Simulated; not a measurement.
**AlNH4O2 (SMILES [NH2][Al]([OH])[OH]): CCSD/6-311+G(d,p)**

What is the energy change on altering one bond length of AlNH4O2 at CCSD/6-311+G**? 

The results are computed with an electronic-structure code.

50 further runs of the same task are left out: 50 set aside as unsound or not needed.

## (1) The molecule

AlNH4O2 has 8 atoms, charge 0, and is taken as a singlet. As SMILES, `[NH2][Al]([OH])[OH]`. Geometry: relaxed at PBE0-D4/def2-TZVP. This is one conformer, not always the lowest.

Bond lengths: N1–Al2 1.760 Å, Al2–O3 1.695 Å, Al2–O4 1.692 Å, N1–H5 1.005 Å, N1–H6 1.006 Å, O3–H7 0.954 Å, O4–H8 0.955 Å. Angles: N1–Al2–O3 123.6°, N1–Al2–O4 117.6°, O3–Al2–O4 118.8°, Al2–N1–H5 126.0°, Al2–N1–H6 123.5°, Al2–O3–H7 124.8°, Al2–O4–H8 122.2°, H5–N1–H6 110.5°.

## (2) A single-point energy at CCSD/6-311+G(d,p)

Input file molecule.yaml:

```yaml
crystal:
  periodic: [false, false, false]
  atoms:
    - {symbol: N, position_ang: [-0.453400, 1.370900, 0.159000]}
    - {symbol: Al, position_ang: [0.021900, -0.314300, -0.015200]}
    - {symbol: O, position_ang: [1.569400, -0.806100, -0.500900]}
    - {symbol: O, position_ang: [-1.140100, -1.496100, 0.324200]}
    - {symbol: H, position_ang: [0.132800, 2.170000, -0.009000]}
    - {symbol: H, position_ang: [-1.372600, 1.662000, 0.447700]}
    - {symbol: H, position_ang: [2.287000, -0.213800, -0.712700]}
    - {symbol: H, position_ang: [-0.952800, -2.429800, 0.251200]}
basis:
  gaussian:
    orbitals: 6-311+G_st__st_-spherical.json
magnetization:
  spin_polarized: false
  initial_magnetization: 0
correlation:
  method: ccsd
  frozen_orbitals: {Al: 5, H: 0, "N": 1, O: 1}
accuracy: high
scf:
  omitted_lower_state_checks: [cluster_reference, increment]
```

The basis set 6-311+G** is read from a file made from the Basis Set Exchange's data (not shown).

Run with:

```
$ dft run molecule.yaml --threads 1 --pin off --max-ram 3480MiB --events-out events.jsonl --progress --plain --runs-dir runs
```

The program printed:

```text
Warning: RAYON_NUM_THREADS=1 ignored (pool sized by the plan → 1); use --threads N
Functional definition: HF
  name "HF"
  exchange = exact_x
  correlation = 0
these checks for a lower state are left out or cut short: cluster_reference, increment
2215 factors; integrals over basis functions are off by at most 1.9e-8 eV
mean field evaluation 1: about -12201.7742 eV, gradient 6.2e1 eV
mean field evaluation 2: about -12201.8139 eV, gradient 6.2e1 eV
mean field evaluation 4: about -12208.4101 eV, gradient 2.9e0 eV
mean field evaluation 8: about -12208.4499 eV, gradient 3.2e-1 eV
mean field evaluation 16: about -12208.4503 eV, gradient 2.8e-8 eV
mean field -12208.45029604 eV, -448.6522731945 hartree, gradient 2.8e-8 eV, S^2 0.000000; 0 other end points of the search recorded, 0 dependent functions left out
8 core orbitals not correlated: weight in the atoms' cores, before any rotation towards them, 1.000 or more for the frozen orbitals, at most 0.000 for the correlated occupied ones
reference -12208.45029604 eV, -448.6522731945 hartree; 12, 12 occupied and 100, 100 virtual orbitals, 2215 factors
second order -17.97240920 eV of doubles, -0.00000000 eV of singles
cycle   1  -17.86655699 eV  change    1.1e-1 eV  update   9.4e-2
cycle   2  -18.28131886 eV  change   -4.1e-1 eV  update   2.7e-2
cycle   3  -18.39421858 eV  change   -1.1e-1 eV  update   1.4e-2
cycle   4  -18.38327727 eV  change    1.1e-2 eV  update   2.8e-3
cycle   5  -18.38190818 eV  change    1.4e-3 eV  update   1.2e-3
cycle   6  -18.38251146 eV  change   -6.0e-4 eV  update   3.3e-4
cycle   7  -18.38231161 eV  change    2.0e-4 eV  update   1.2e-4
cycle   8  -18.38225253 eV  change    5.9e-5 eV  update   3.8e-5
cycle   9  -18.38225848 eV  change   -5.9e-6 eV  update   1.5e-5
cycle  10  -18.38225543 eV  change    3.0e-6 eV  update   5.1e-6
cycle  11  -18.38224963 eV  change    5.8e-6 eV  update   2.1e-6
cycle  12  -18.38225246 eV  change   -2.8e-6 eV  update   8.4e-7
cycle  13  -18.38225309 eV  change   -6.2e-7 eV  update   2.6e-7
cycle  14  -18.38225364 eV  change   -5.6e-7 eV  update   1.1e-7
cycle  15  -18.38225373 eV  change   -8.8e-8 eV  update   4.3e-8
cycle  16  -18.38225373 eV  change   5.9e-10 eV  update   2.6e-8
cycle  17  -18.38225373 eV  change   -2.8e-9 eV  update   1.0e-7
cycle  18  -18.38225375 eV  change   -2.2e-8 eV  update   2.1e-8
cycle  19  -18.38225375 eV  change  -4.2e-10 eV  update   5.6e-9
cycle  20  -18.38225375 eV  change   5.0e-10 eV  update   2.0e-9
Total energy: -12226.83254979 eV, -449.3278085600 hartree
Checks for a lower state left out: cluster_reference, increment
```

Wall time 27 s (1 thread of Arm Neoverse V2, shared host); peak memory 1.1 GiB.

## (3) The distorted shape, same level

Input file job.yaml:

```yaml
crystal:
  periodic: [false, false, false]
  atoms:
    - {symbol: N, position_ang: [-0.917641, 1.518437, 0.304707]}
    - {symbol: Al, position_ang: [-0.442341, -0.166763, 0.130507]}
    - {symbol: O, position_ang: [1.569400, -0.806100, -0.500900]}
    - {symbol: O, position_ang: [-1.604341, -1.348563, 0.469907]}
    - {symbol: H, position_ang: [-0.331441, 2.317537, 0.136707]}
    - {symbol: H, position_ang: [-1.836841, 1.809537, 0.593407]}
    - {symbol: H, position_ang: [2.287000, -0.213800, -0.712700]}
    - {symbol: H, position_ang: [-1.417041, -2.282263, 0.396907]}
basis:
  gaussian: {orbitals: 6-311+G_st__st_-spherical.json}
correlation: {method: ccsd, frozen_orbitals: {Al: 5, H: 0, "N": 1, O: 1}}
accuracy: high
scf: {omitted_lower_state_checks: [cluster_reference, increment]}
```

The basis set 6-311+G** is read from a file made from the Basis Set Exchange's data (not shown).

Run with:

```
$ dft run job.yaml --threads 1 --pin off --max-ram 3480MiB --events-out events.jsonl --progress --plain --runs-dir runs
```

The program printed:

```text
Warning: RAYON_NUM_THREADS=1 ignored (pool sized by the plan → 1); use --threads N
[... 4 set-up lines as earlier in the session ...]
these checks for a lower state are left out or cut short: cluster_reference, increment
2209 factors; integrals over basis functions are off by at most 1.2e-8 eV
mean field evaluation 1: about -12199.5258 eV, gradient 6.3e1 eV
mean field evaluation 2: about -12199.5617 eV, gradient 6.3e1 eV
mean field evaluation 4: about -12206.5883 eV, gradient 4.0e0 eV
mean field evaluation 8: about -12206.6476 eV, gradient 3.8e-1 eV
mean field -12206.64839256 eV, -448.5860544630 hartree, gradient 6.8e-8 eV, S^2 0.000000; 0 other end points of the search recorded, 0 dependent functions left out
8 core orbitals not correlated: weight in the atoms' cores, before any rotation towards them, 1.000 or more for the frozen orbitals, at most 0.000 for the correlated occupied ones
reference -12206.64839256 eV, -448.5860544630 hartree; 12, 12 occupied and 100, 100 virtual orbitals, 2209 factors
second order -18.25773564 eV of doubles, -0.00000000 eV of singles
cycle   1  -17.99982568 eV  change    2.6e-1 eV  update   1.1e-1
cycle   2  -18.46230505 eV  change   -4.6e-1 eV  update   3.5e-2
cycle   3  -18.60924931 eV  change   -1.5e-1 eV  update   2.0e-2
cycle   4  -18.60235246 eV  change    6.9e-3 eV  update   5.1e-3
cycle   5  -18.59724557 eV  change    5.1e-3 eV  update   2.5e-3
cycle   6  -18.59867770 eV  change   -1.4e-3 eV  update   9.3e-4
cycle   7  -18.59849547 eV  change    1.8e-4 eV  update   3.8e-4
cycle   8  -18.59828047 eV  change    2.1e-4 eV  update   1.5e-4
cycle   9  -18.59834116 eV  change   -6.1e-5 eV  update   6.0e-5
cycle  10  -18.59837821 eV  change   -3.7e-5 eV  update   2.3e-5
cycle  11  -18.59834345 eV  change    3.5e-5 eV  update   1.1e-5
cycle  12  -18.59835767 eV  change   -1.4e-5 eV  update   4.4e-6
cycle  13  -18.59835833 eV  change   -6.6e-7 eV  update   1.5e-6
cycle  14  -18.59836020 eV  change   -1.9e-6 eV  update   7.7e-7
cycle  15  -18.59836086 eV  change   -6.5e-7 eV  update   2.1e-7
cycle  16  -18.59836081 eV  change    4.8e-8 eV  update   9.1e-8
cycle  17  -18.59836070 eV  change    1.1e-7 eV  update   4.1e-8
cycle  18  -18.59836123 eV  change   -5.2e-7 eV  update   1.2e-7
cycle  19  -18.59836122 eV  change    6.6e-9 eV  update   3.0e-8
cycle  20  -18.59836123 eV  change   -1.3e-8 eV  update   9.5e-9
cycle  21  -18.59836123 eV  change   -2.9e-9 eV  update   4.6e-9
cycle  22  -18.59836124 eV  change  -8.1e-10 eV  update   1.5e-9
Total energy: -12225.24675379 eV, -449.2695316320 hartree
Checks for a lower state left out: cluster_reference, increment
```

Wall time 28 s (1 thread of Arm Neoverse V2, shared host); peak memory 1.1 GiB.

## (4) What came out

Level: CCSD/6-311+G**, 8 core orbitals frozen.

| quantity | value |
| --- | --- |
| first shape: total energy | -449.32781 Eh |
| first shape: correlation energy (8 core orbitals frozen) | -675.5 mEh |
| first shape: T1 diagnostic | 0.013 |
| distorted shape: total energy | -449.26953 Eh |
| distorted shape: correlation energy (8 core orbitals frozen) | -683.5 mEh |
| distorted shape: T1 diagnostic | 0.016 |
| energy change with the Al2–O3 bond stretched from 1.695 to 2.203 Å | 1.586 eV |

**Reading.** With the Al2–O3 bond stretched from 1.695 to 2.203 Å the energy rises by 1.59 eV (153 kJ/mol). The first shape isn't relaxed at this level, so the change isn't measured from a minimum.
